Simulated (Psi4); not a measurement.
**GaSiH4OF (SMILES [F][GaH][O][SiH3]) at TPSS/6-31G(d) (spherical functions)**

Aim: the energy change on altering one bond length of GaSiH4OF at TPSS/6-31G* (spherical functions), from 2 runs. 

The calculation is run with Psi4 1.11.

5 further runs of the same task are left out: 4 that didn't finish, 1 set aside as unsound or not needed.

**1. The system as given**

GaSiH4OF has 8 atoms, charge 0, and is taken as a singlet. As SMILES, `[F][GaH][O][SiH3]`. Geometry: relaxed at PBE0-D4/def2-TZVP. This is one conformer, not always the lowest.

Bond lengths: F1–Ga2 1.751 Å, Ga2–O3 1.763 Å, O3–Si4 1.639 Å, Ga2–H5 1.537 Å, Si4–H6 1.485 Å, Si4–H7 1.487 Å, Si4–H8 1.487 Å. Angles: F1–Ga2–O3 113.0°, Ga2–O3–Si4 138.2°, F1–Ga2–H5 121.9°, O3–Ga2–H5 125.1°, O3–Si4–H6 108.0°, O3–Si4–H7 111.0°, O3–Si4–H8 111.0°, H6–Si4–H7 109.1°, H6–Si4–H8 109.1°, H7–Si4–H8 108.7°.

**2. Energy and gradient at TPSS/6-31G(d) (spherical functions)**

Contents of job.py:

```python
import psi4

psi4.set_memory('2200 MB')
psi4.set_num_threads(1)
psi4.set_output_file('output.dat', False)

mol = psi4.geometry("""
0 1
F
Ga 1 1.750961
O 2 1.762738 1 112.96489
Si 3 1.639099 2 138.20541 1 0.10221
H 2 1.536585 1 121.91538 3 -179.97906
H 4 1.485094 3 108.02617 2 179.87469
H 4 1.487467 6 109.07157 3 -120.71077
H 4 1.48749 6 109.06368 7 -118.58404
units angstrom
symmetry c1
""")

psi4.set_options({
    'basis': '6-31G*',
    'puream': True,
    'e_convergence': 1e-09,
    'd_convergence': 1e-08,
    'scf_type': 'pk',
    'dft_radial_points': 99,
    'dft_spherical_points': 590,
})

result, w = psi4.gradient('tpss', molecule=mol, return_wfn=True)
psi4.oeprop(w, 'MULLIKEN_CHARGES', 'WIBERG_LOWDIN_INDICES', 'DIPOLE')
print('gradient / Eh bohr^-1')
print(result.np.round(6))
print(f'energy = {w.energy():.10f} Eh')
```

The run is started by

```sh
python job.py
```

output.dat:

```text
[...]
  Running in c1 symmetry.
[...]
  Nuclear repulsion =  350.543635383731896
[...]
  Multiplicity = 1
[...]
  Nalpha       = 33
  Nbeta        = 33
[...]
    Number of basis functions: 86
[...]
   @RKS iter   1: -2389.61308165540504   -1.44278e+00   3.56658e-02 ADIIS/DIIS
[...]
   @RKS iter  13: -2391.63867472778020   -2.09184e-11   8.66405e-09 DIIS
[...]
    Orbital Energies [Eh]
    ---------------------
    Doubly Occupied:
       1A   -371.602442     2A    -65.690736     3A    -45.518049
       4A    -40.292606     5A    -40.287109     6A    -40.286962
       7A    -24.387695     8A    -18.909088     9A     -5.385126
      10A     -5.125609    11A     -3.690798    12A     -3.680134
      13A     -3.678754    14A     -3.502069    15A     -3.499040
      16A     -3.499004    17A     -1.054626    18A     -0.919863
      19A     -0.773340    20A     -0.772443    21A     -0.770943
      22A     -0.766821    23A     -0.757940    24A     -0.504756
      25A     -0.436357    26A     -0.374770    27A     -0.362407
      28A     -0.347930    29A     -0.331611    30A     -0.325989
      31A     -0.310415    32A     -0.275012    33A     -0.274187
[...]
  @RKS Final Energy: -2391.63867472778020
   => Energetics <=
    Nuclear Repulsion Energy =            350.5436353837318961
    One-Electron Energy =               -4028.3680071244575629
    Two-Electron Energy =                1402.8029200350060819
    DFT Exchange-Correlation Energy =    -116.6172230220602160
    Empirical Dispersion Energy =           0.0000000000000000
    VV10 Nonlocal Energy =                  0.0000000000000000
    Total Energy =                      -2391.6386747277801987
[...]
  -Total Gradient:
     Atom            X                  Y                   Z
    ------   -----------------  -----------------  -----------------
       1       -0.000005065291    -0.000146993729     0.006291961077
       2        0.000012991206    -0.007525644808     0.002267031498
       3        0.000016429452    -0.006290461001    -0.013741193072
       4       -0.000030025844     0.014268345672     0.007049818635
       5       -0.000002397024    -0.002827283367    -0.002383950070
       6        0.000004831864     0.000312917975     0.000147514237
       7        0.000083073790     0.001102771221     0.000185196831
       8       -0.000079886238     0.001102443848     0.000186556297
[...]
 Multipole Moments:
 ------------------------------------------------------------------------------------
     Multipole            Electronic (a.u.)      Nuclear  (a.u.)        Total (a.u.)
 ------------------------------------------------------------------------------------
 L = 1.  Multiply by 2.5417464519 to convert [e a0] to [Debye]
 Dipole X            :         -0.0083449            0.0086381            0.0002932
 Dipole Y            :         12.8903349          -12.5468679            0.3434670
 Dipole Z            :         -1.5264511            1.9806065            0.4541554
 Magnitude           :                                                    0.5694092
[...]
  Mulliken Charges: (a.u.)
   Center  Symbol    Alpha    Beta     Spin     Total
       1     F     4.69821  4.69821  0.00000 -0.39642
       2    GA    15.19477 15.19477  0.00000  0.61047
       3     O     4.31212  4.31212  0.00000 -0.62425
       4    SI     6.68931  6.68931  0.00000  0.62138
       5     H     0.45068  0.45068  0.00000  0.09864
       6     H     0.54889  0.54889  0.00000 -0.09778
       7     H     0.55300  0.55300  0.00000 -0.10600
       8     H     0.55302  0.55302  0.00000 -0.10604
   Total alpha = 33.00000, Total beta = 33.00000, Total charge = -0.00000
[...]
```

Standard output:

```text
gradient / Eh bohr^-1
[[-5.0000e-06 -1.4700e-04  6.2920e-03]
 [ 1.3000e-05 -7.5260e-03  2.2670e-03]
 [ 1.6000e-05 -6.2900e-03 -1.3741e-02]
 [-3.0000e-05  1.4268e-02  7.0500e-03]
 [-2.0000e-06 -2.8270e-03 -2.3840e-03]
 [ 5.0000e-06  3.1300e-04  1.4800e-04]
 [ 8.3000e-05  1.1030e-03  1.8500e-04]
 [-8.0000e-05  1.1020e-03  1.8700e-04]]
energy = -2391.6386747278 Eh
```

Wall time 95 s (1 thread of AMD EPYC 7R43 (Zen 3), shared host); peak memory 1.3 GiB.

**3. The distorted shape, same level**

Contents of job.py:

```python
import psi4

psi4.set_memory(2200000000)
psi4.set_num_threads(1)
psi4.core.set_output_file('psi4.out', False)

molecule = psi4.geometry("""
0 1
F      1.048378     1.617611     1.794457
Ga     1.515178     1.365811     0.125757
O      0.513478     0.170411    -0.695743
Si    -0.952800    -0.945800    -0.299100
H      2.684378     2.129811    -0.514843
H     -1.287500    -1.717200    -1.523200
H     -0.618600    -1.894300     0.796900
H     -2.137300    -0.143800     0.108800
symmetry c1
no_reorient
no_com
""")

psi4.set_options({
    'basis': '6-31G*',
    'puream': True,
    'e_convergence': 1e-09,
    'd_convergence': 1e-08,
    'scf_type': 'pk',
    'dft_radial_points': 99,
    'dft_spherical_points': 590,
})

energy_value, wavefunction = psi4.gradient("tpss", return_wfn=True)
psi4.oeprop(wavefunction, "WIBERG_LOWDIN_INDICES", "LOWDIN_CHARGES", "MULLIKEN_CHARGES")
print('gradient / Eh bohr^-1')
print(energy_value.np.round(6))
print(f'energy = {wavefunction.energy():.10f} Eh')
```

The run is started by

```sh
python job.py
```

psi4.out, cut to the lines that bear on the results:

```text
[...]
  Running in c1 symmetry.
[...]
  Nuclear repulsion =  338.897794062359822
[...]
  Multiplicity = 1
[...]
  Nalpha       = 33
  Nbeta        = 33
[...]
    Number of basis functions: 86
[...]
   @RKS iter   1: -2389.59539025544291   -1.60232e+00   3.56180e-02 DIIS/ADIIS
[...]
   @RKS iter  14: -2391.62131643937983    4.54747e-13   5.28610e-09 DIIS
[...]
  @RKS Final Energy: -2391.62131643937983
   => Energetics <=
    Nuclear Repulsion Energy =            338.8977940623598215
    One-Electron Energy =               -4005.6029028965222096
    Two-Electron Energy =                1391.6121932033786379
    DFT Exchange-Correlation Energy =    -116.5284008085960750
    Empirical Dispersion Energy =           0.0000000000000000
    VV10 Nonlocal Energy =                  0.0000000000000000
    Total Energy =                      -2391.6213164393798252
[...]
 Multipole Moments:
 ------------------------------------------------------------------------------------
     Multipole            Electronic (a.u.)      Nuclear  (a.u.)        Total (a.u.)
 ------------------------------------------------------------------------------------
 L = 1.  Multiply by 2.5417464519 to convert [e a0] to [Debye]
 Dipole X            :        -86.6190949           86.5787889           -0.0403060
 Dipole Y            :        -82.1899646           82.0051169           -0.1848478
 Dipole Z            :        -17.6980788           17.3153583           -0.3827206
 Magnitude           :                                                    0.4269289
[...]
  -Total Gradient:
     Atom            X                  Y                   Z
    ------   -----------------  -----------------  -----------------
       1        0.001237651013    -0.002375783630    -0.008738771909
       2        0.001006799917     0.000061223703    -0.002085100840
       3        0.056719886068     0.048739896436    -0.001254810345
       4       -0.048432029920    -0.039197469598     0.007249790280
       5       -0.003062215021    -0.001819482699     0.002145544296
       6       -0.003288839199    -0.002688848902     0.000399863121
       7       -0.001797654558    -0.001709268741     0.001304419427
       8       -0.002403984899    -0.001008765139     0.001028164615
[...]
  Mulliken Charges: (a.u.)
   Center  Symbol    Alpha    Beta     Spin     Total
       1     F     4.70226  4.70226  0.00000 -0.40451
[...]
```

On the terminal:

```text
gradient / Eh bohr^-1
[[ 1.2380e-03 -2.3760e-03 -8.7390e-03]
 [ 1.0070e-03  6.1000e-05 -2.0850e-03]
 [ 5.6720e-02  4.8740e-02 -1.2550e-03]
 [-4.8432e-02 -3.9197e-02  7.2500e-03]
 [-3.0620e-03 -1.8190e-03  2.1460e-03]
 [-3.2890e-03 -2.6890e-03  4.0000e-04]
 [-1.7980e-03 -1.7090e-03  1.3040e-03]
 [-2.4040e-03 -1.0090e-03  1.0280e-03]]
energy = -2391.6213164394 Eh
```

Run time: 71 s. Hardware: 1 thread of AMD EPYC 7R43 (Zen 3), shared host; peak memory 1.3 GiB.

**4. Outcome**

At TPSS/6-31G* (spherical functions):

| quantity | value |
| --- | --- |
| first shape: total energy | -2391.63867 Eh |
| first shape: dipole moment | 1.45 D |
| first shape: HOMO energy | -7.46 eV |
| first shape: LUMO energy | -1.69 eV |
| first shape: HOMO–LUMO gap | 5.77 eV |
| first shape: largest force on an atom | 0.818 eV/Å |
| distorted shape: total energy | -2391.62132 Eh |
| distorted shape: dipole moment | 1.09 D |
| distorted shape: HOMO energy | -7.17 eV |
| distorted shape: LUMO energy | -1.51 eV |
| distorted shape: HOMO–LUMO gap | 5.66 eV |
| distorted shape: largest force on an atom | 3.846 eV/Å |
| energy change with the O3–Si4 bond stretched from 1.639 to 1.885 Å | 0.472 eV |

What this shows: With the O3–Si4 bond stretched from 1.639 to 1.885 Å the energy rises by 0.47 eV (45.6 kJ/mol). The first shape isn't relaxed at this level, so the change isn't measured from a minimum. The largest force (first shape) is 0.82 eV/Å: the shape isn't a stationary point for this species at this level.
